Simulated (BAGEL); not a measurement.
# CH2Se (methaneselone) at CASPT2(12,10)/def2-TZVPP (density fitting with cc-pvqz-jkfit)

What is the energy change on altering one bond length of CH2Se (methaneselone) at CASPT2(12,10)/def2-TZVPP (density fitting with cc-pvqz-jkfit)? 

Program for the calculation: BAGEL 1.2.2.

4 further runs of the same task are left out: 4 that didn't finish.

**1. The structure to begin with**

CH2Se has 4 atoms, charge 0, and is taken as a singlet. SMILES: `C=[Se]`. The coordinates come from a PBE0-D4/def2-TZVP relaxation.

Bond lengths: C1–Se2 1.741 Å, C1–H3 1.087 Å, C1–H4 1.087 Å. Angles: Se2–C1–H3 121.8°, Se2–C1–H4 121.8°, H3–C1–H4 116.4°.

**2. A single-point energy at CASPT2(12,10)/def2-TZVPP (density fitting with cc-pvqz-jkfit)**

File input.json:

```json
{ "bagel": [

{
  "title": "molecule",
  "basis": "tzvpp",
  "df_basis": "cc-pvqz-jkfit",
  "angstrom": "true",
  "geometry": [
    { "atom": "C", "xyz": [      -0.129440,      -0.027430,      -0.068180 ] },
    { "atom": "Se", "xyz": [       1.384110,       0.293380,       0.729180 ] },
    { "atom": "H", "xyz": [      -0.586530,      -1.013730,      -0.053570 ] },
    { "atom": "H", "xyz": [      -0.668140,       0.747780,      -0.607410 ] }
  ]
},

{ "title": "hf" },

{ "title": "casscf", "nstate": 1, "nact": 10, "nclosed": 15, "maxiter": 200, "natocc": "true" },

{ "title": "print", "file": "orbitals.molden", "orbitals": "true" },

{ "title": "smith", "method": "caspt2", "ms": "true", "xms": "true", "sssr": "true", "shift": 0.0, "ncore": 10 }

]}
```

The run is started by

```console
$ BAGEL_NUM_THREADS=1 BAGEL input.json > input.out
```

Output:

```text
* using 1 threads per process

  ===============================================================
  ===============================================================

  *** Geometry ***

  { "atom" : "C", "xyz" : [     -0.244606,     -0.051835,     -0.128842 ] },
  { "atom" : "Se", "xyz" : [      2.615589,      0.554408,      1.377950 ] },
  { "atom" : "H", "xyz" : [     -1.108381,     -1.915672,     -0.101233 ] },
  { "atom" : "H", "xyz" : [     -1.262602,      1.413099,     -1.147839 ] },

  Number of auxiliary basis functions:      426

  Since a DF basis is specified, we compute 2- and 3-index integrals:
    o Being stored without compression. Storage requirement is 0.039 GB

  Number of basis functions:      107
  Number of electrons      :       42

    * METHOD: MOLECULE                             0.20

  *** RHF ***

  === Nuclear Repulsion ===
    82.5950507339

      * DIIS with orbital gradients will be used.

  === RHF iteration (tzvpp) ===
      0      -2438.79789478          0.01113358           0.06
      1      -2438.83797086          0.00491858           0.06
      2      -2438.84570033          0.00149092           0.06
      3      -2438.84656212          0.00050438           0.06
      4      -2438.84667041          0.00010373           0.06
      5      -2438.84668056          0.00004795           0.06
      6      -2438.84668380          0.00002345           0.06
      7      -2438.84668464          0.00000680           0.06
      8      -2438.84668471          0.00000192           0.06
      9      -2438.84668471          0.00000124           0.06
     10      -2438.84668471          0.00000032           0.07
     11      -2438.84668471          0.00000013           0.06
     12      -2438.84668471          0.00000003           0.06
     13      -2438.84668471          0.00000001           0.06
    * SCF iteration converged.

    * Permanent dipole moment:
           (    0.678287,     0.143773,     0.357340) a.u.

    * METHOD: HF                                   0.99

  ---------------------------
      CASSCF calculation
  ---------------------------

    * nstate   :      1
    * nclosed  :     15
    * nact     :     10
    * nvirt    :     82
  === CASSCF iteration (tzvpp) ===

    * Using the second-order algorithm

      0  0     -2438.87751861     1.96e-03      0.61

      1  0     -2438.92052896     1.66e-03      1.08

      2  0     -2438.95103026     7.58e-04      1.10

      3  0     -2438.95562075     2.05e-04      1.14

      4  0     -2438.95571613     5.67e-05      1.16

      5  0     -2438.95571849     1.45e-05      1.23

      6  0     -2438.95571863     4.10e-06      1.30

      7  0     -2438.95571865     1.31e-06      1.28

      8  0     -2438.95571865     4.60e-07      1.38

      9  0     -2438.95571865     1.71e-07      1.34

     10  0     -2438.95571865     6.60e-08      1.31

     11  0     -2438.95571865     2.61e-08      1.31

     12  0     -2438.95571865     1.05e-08      1.28

     13  0     -2438.95571865     4.29e-09      1.24

    * Second-order optimization converged. *

     guess   0:   closed 111111....           open ..........

  === FCI iteration ===

      0  0     -2438.84343443     2.06e-03      0.04
      1  0     -2438.93892569     9.01e-04      0.04
      2  0     -2438.95345296     3.46e-04      0.04
      3  0     -2438.95538875     1.27e-04      0.04
      4  0     -2438.95568408     4.33e-05      0.04
      5  0     -2438.95571518     1.37e-05      0.04
      6  0     -2438.95571832     4.58e-06      0.04
      7  0     -2438.95571861     1.57e-06      0.04
      8  0     -2438.95571864     5.35e-07      0.04
      9  0     -2438.95571865     1.92e-07      0.04
     10  0     -2438.95571865     5.67e-08      0.04
     11  0     -2438.95571865     1.77e-08      0.04
     12  0     -2438.95571865     5.09e-09      0.04
     13  0     -2438.95571865     1.43e-09      0.04
     14  0     -2438.95571865     4.18e-10      0.04
     15  0     -2438.95571865     1.32e-10      0.04
     16  0 *   -2438.95571865     4.64e-11      0.04

     * ci vector, state   0, <S^2> = -0.0000
       222222....     0.9568045482
       22222.2...    -0.1909544690
       2222.2.2..    -0.0680209815
       2222abab..     0.0631624773
       2222baba..     0.0631624773
       222.22..2.    -0.0609636588

    * METHOD: CASSCF                              17.69

    * METHOD: PRINT                                0.02

  === SMITH program ===

    * freezing 10 orbitals

    * Approximate memory requirement for SMITH calulation per MPI process:
      o Storage requirement for T-amplitude, lambda, and residual is 0.02 GB
      o Storage requirement for MO integrals is 0.02 GB
    * Calculating and saving rdm4f

    * Zeroth order energy : state  0       -7.1250943809

    * CASPT2 iteration is performed using redundant basis

      ---- iteration ----

        0    -0.33429542     0.00542015      0.53
        1    -0.33610668     0.00070499      0.54
        2    -0.33615831     0.00010570      0.55
        3    -0.33615904     0.00001353      0.57
        4    -0.33615906     0.00000234      0.56
        5    -0.33615906     0.00000034      0.55

      -------------------

    * CASPT2 energy : state  0    -2439.2918777057
        reference weight              0.9121544667

    * METHOD: SMITH                               15.41

  ===============================================================
```

It took 35 s on 1 thread of Arm Neoverse V2, shared host; peak memory 5.2 GiB.

**3. The distorted shape, same level**

File caspt2.json:

```json
{ "bagel" : [

{
  "title" : "molecule",
  "basis" : "tzvpp",
  "df_basis" : "cc-pvqz-jkfit",
  "angstrom" : true,
  "geometry" : [
    { "atom" : "C", "xyz" : [   -0.060894,    0.120477,   -0.070371 ] },
    { "atom" : "Se", "xyz" : [    1.452656,    0.441287,    0.726989 ] },
    { "atom" : "H", "xyz" : [   -0.586530,   -1.013730,   -0.053570 ] },
    { "atom" : "H", "xyz" : [   -0.599594,    0.895687,   -0.609601 ] }
  ]
},
{
  "title" : "hf"
},
{
  "title" : "casscf",
  "nstate" : 1,
  "nact" : 10,
  "nclosed" : 15,
  "nspin" : 0,
  "maxiter" : 200,
  "natocc" : true
},
{
  "title" : "print",
  "file" : "orbitals.molden",
  "orbitals" : true
},
{
  "title" : "smith",
  "method" : "caspt2",
  "ms" : true,
  "xms" : true,
  "sssr" : true,
  "shift" : 0.0,
  "ncore" : 10
}

]}
```

The run is started by

```console
$ BAGEL_NUM_THREADS=1 BAGEL caspt2.json > caspt2.out
```

Output:

```text
* using 1 threads per process

  ===============================================================
  ===============================================================

  *** Geometry ***

  { "atom" : "C", "xyz" : [     -0.115073,      0.227669,     -0.132982 ] },
  { "atom" : "Se", "xyz" : [      2.745122,      0.833912,      1.373810 ] },
  { "atom" : "H", "xyz" : [     -1.108381,     -1.915672,     -0.101233 ] },
  { "atom" : "H", "xyz" : [     -1.133068,      1.692603,     -1.151979 ] },

  Number of auxiliary basis functions:      426

  Since a DF basis is specified, we compute 2- and 3-index integrals:
    o Being stored without compression. Storage requirement is 0.039 GB

  Number of basis functions:      107
  Number of electrons      :       42

    * METHOD: MOLECULE                             0.20

  *** RHF ***

  === Nuclear Repulsion ===
    81.8280145497

      * DIIS with orbital gradients will be used.

  === RHF iteration (tzvpp) ===
      0      -2438.78550767          0.01016581           0.06
      1      -2438.82441350          0.00408710           0.06
      2      -2438.83037872          0.00129351           0.06
      3      -2438.83107532          0.00039324           0.06
      4      -2438.83114073          0.00009671           0.06
      5      -2438.83114730          0.00003501           0.06
      6      -2438.83114879          0.00001678           0.06
      7      -2438.83114922          0.00000609           0.06
      8      -2438.83114927          0.00000218           0.06
      9      -2438.83114928          0.00000123           0.06
     10      -2438.83114928          0.00000034           0.07
     11      -2438.83114928          0.00000018           0.06
     12      -2438.83114928          0.00000003           0.06
     13      -2438.83114928          0.00000001           0.06
    * SCF iteration converged.

    * Permanent dipole moment:
           (    0.650120,     0.127867,     0.345355) a.u.

    * METHOD: HF                                   1.00

  ---------------------------
      CASSCF calculation
  ---------------------------

    * nstate   :      1
    * nclosed  :     15
    * nact     :     10
    * nvirt    :     82
  === CASSCF iteration (tzvpp) ===

    * Using the second-order algorithm

      0  0     -2438.86416318     2.04e-03      0.66

      1  0     -2438.91299683     1.71e-03      1.15

      2  0     -2438.94181850     7.02e-04      1.23

      3  0     -2438.94571125     1.87e-04      1.18

      4  0     -2438.94577918     4.87e-05      1.21

      5  0     -2438.94578131     1.24e-05      1.21

      6  0     -2438.94578148     3.62e-06      0.91

      7  0     -2438.94578149     1.20e-06      1.20

      8  0     -2438.94578150     4.31e-07      0.88

      9  0     -2438.94578150     1.62e-07      1.20

     10  0     -2438.94578150     6.22e-08      1.18

     11  0     -2438.94578150     2.44e-08      1.17

     12  0     -2438.94578150     9.65e-09      0.84

    * Second-order optimization converged. *

     guess   0:   closed 111111....           open ..........

  === FCI iteration ===

      0  0     -2438.82768658     2.06e-03      0.03
      1  0     -2438.92747262     9.21e-04      0.04
      2  0     -2438.94302071     3.75e-04      0.04
      3  0     -2438.94536331     1.44e-04      0.04
      4  0     -2438.94573128     5.16e-05      0.04
      5  0     -2438.94577383     2.06e-05      0.04
      6  0     -2438.94578013     8.49e-06      0.04
      7  0     -2438.94578134     3.03e-06      0.04
      8  0     -2438.94578148     9.58e-07      0.04
      9  0     -2438.94578150     3.61e-07      0.04
     10  0     -2438.94578150     1.34e-07      0.04
     11  0     -2438.94578150     4.68e-08      0.04
     12  0     -2438.94578150     1.50e-08      0.04
     13  0     -2438.94578150     5.22e-09      0.04
     14  0     -2438.94578150     1.79e-09      0.04
     15  0     -2438.94578150     6.55e-10      0.04
     16  0     -2438.94578150     2.19e-10      0.04
     17  0 *   -2438.94578150     7.44e-11      0.04

     * ci vector, state   0, <S^2> = 0.0000
       222222....    -0.9534690124
       22222.2...     0.1892981675
       22.222...2     0.0676454080
       2222.2.2..     0.0642628705
       2222.2..2.     0.0508592841

    * METHOD: CASSCF                              14.89

    * METHOD: PRINT                                0.02

  === SMITH program ===

    * freezing 10 orbitals

    * Approximate memory requirement for SMITH calulation per MPI process:
      o Storage requirement for T-amplitude, lambda, and residual is 0.02 GB
      o Storage requirement for MO integrals is 0.02 GB
    * Calculating and saving rdm4f

    * Zeroth order energy : state  0       -7.0032543817

    * CASPT2 iteration is performed using redundant basis

      ---- iteration ----

        0    -0.33222329     0.00523148      0.49
        1    -0.33394227     0.00064983      0.51
        2    -0.33398801     0.00009300      0.49
        3    -0.33398858     0.00001145      0.49
        4    -0.33398859     0.00000195      0.51
        5    -0.33398859     0.00000027      0.51

      -------------------

    * CASPT2 energy : state  0    -2439.2797700879
        reference weight              0.9117642151

    * METHOD: SMITH                               13.89

  ===============================================================
```

It took 30 s on 1 thread of Arm Neoverse V2, shared host; peak memory 5.2 GiB.

**4. What came out**

At CASPT2(12,10)/def2-TZVPP (density fitting with cc-pvqz-jkfit), 10 core orbitals frozen:

```
                                                         quantity           value
                                        first shape: total energy  -2439.29188 Eh
                                    distorted shape: total energy  -2439.27977 Eh
energy change with the C1–H3 bond stretched from 1.087 to 1.250 Å        0.329 eV
```

In words: With the C1–H3 bond stretched from 1.087 to 1.250 Å the energy rises by 0.33 eV (31.8 kJ/mol). The first shape isn't relaxed at this level, so the change isn't measured from a minimum.
